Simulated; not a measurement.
# NaSb4: the cost of one run

Computed with an electronic-structure code (DFT PBEsol, scalar-relativistic, plane waves, PAW, unless a step's input says otherwise).

### 1 The system as given

It takes space group I4/mmm (No. 139, tetragonal). The conventional cell has a = 4.184 Å, b = 4.184 Å, c = 11.154 Å, α = 90.00°, β = 90.00°, γ = 90.00°. Na (site symmetry 4/mmm) is surrounded by 16 Ga at 3.21 to 3.49 Å. Around Ga (site symmetry 4mm) lie 5 Ga at 2.47 to 2.61 Å. Ga (site symmetry -4m2) has 8 Ga at 2.61 to 2.96 Å as nearest neighbours.

Coordinates:

```xyz
5
Lattice="-2.0921 2.0921 5.5769 2.0921 -2.0921 5.5769 2.0921 2.0921 -5.5769" Properties=species:S:1:pos:R:3 pbc="T T T"
Na    0.0000    0.0000    0.0000
Ga    0.0000    0.0000    4.3441
Ga    0.0000    0.0000    6.8097
Ga    0.0000    2.0921    2.7884
Ga    2.0921    0.0000    2.7884
```

This cell was relaxed beforehand with the same method: volume 19.53 Å³/atom, gap on the mesh none (metal).

### 2 Ga → Sb: the starting cell

NaSb4 starts from the relaxed positions of NaGa4, with all lengths scaled by 1.069, a guess from tabulated radii.

### 3 Quick check of gap, pressure and forces (NaSb4)

File input.yaml:

```yaml
crystal:
  lattice:
    - [-2.2370184729, 2.2370184729, 5.9630507044]
    - [2.2370184729, -2.2370184729, 5.9630507044]
    - [2.2370184729, 2.2370184729, -5.9630507044]
  atoms:
    - { symbol: Na, position: [0.0, 0.0, 0.0] }
    - { symbol: Sb, position: [0.3894721033, 0.3894721033, 0.0] }
    - { symbol: Sb, position: [0.6105278967, 0.6105278967, 0.0] }
    - { symbol: Sb, position: [0.75, 0.25, 0.5] }
    - { symbol: Sb, position: [0.25, 0.75, 0.5] }
basis:
  ecutwfc: 420
kpoints:
  mp_grid: { grid: [6, 6, 6] }
hamiltonian:
  xc: pbesol
scf:
  occupations: { method: gaussian, width: 0.1 }
output:
  forces: true
  stress: true
  eigenvalues: true
```

On the command line:

```console
$ dft run input.yaml --threads 1 --pin off --max-ram 2560MiB --backend cpu --events-out ev --progress --plain --runs-dir out
```

**Question.** How long does this run take on 1 thread of Arm Neoverse V1, shared host, and how much memory does it need?

About 9.5 s, with a peak of 0.4 GiB.
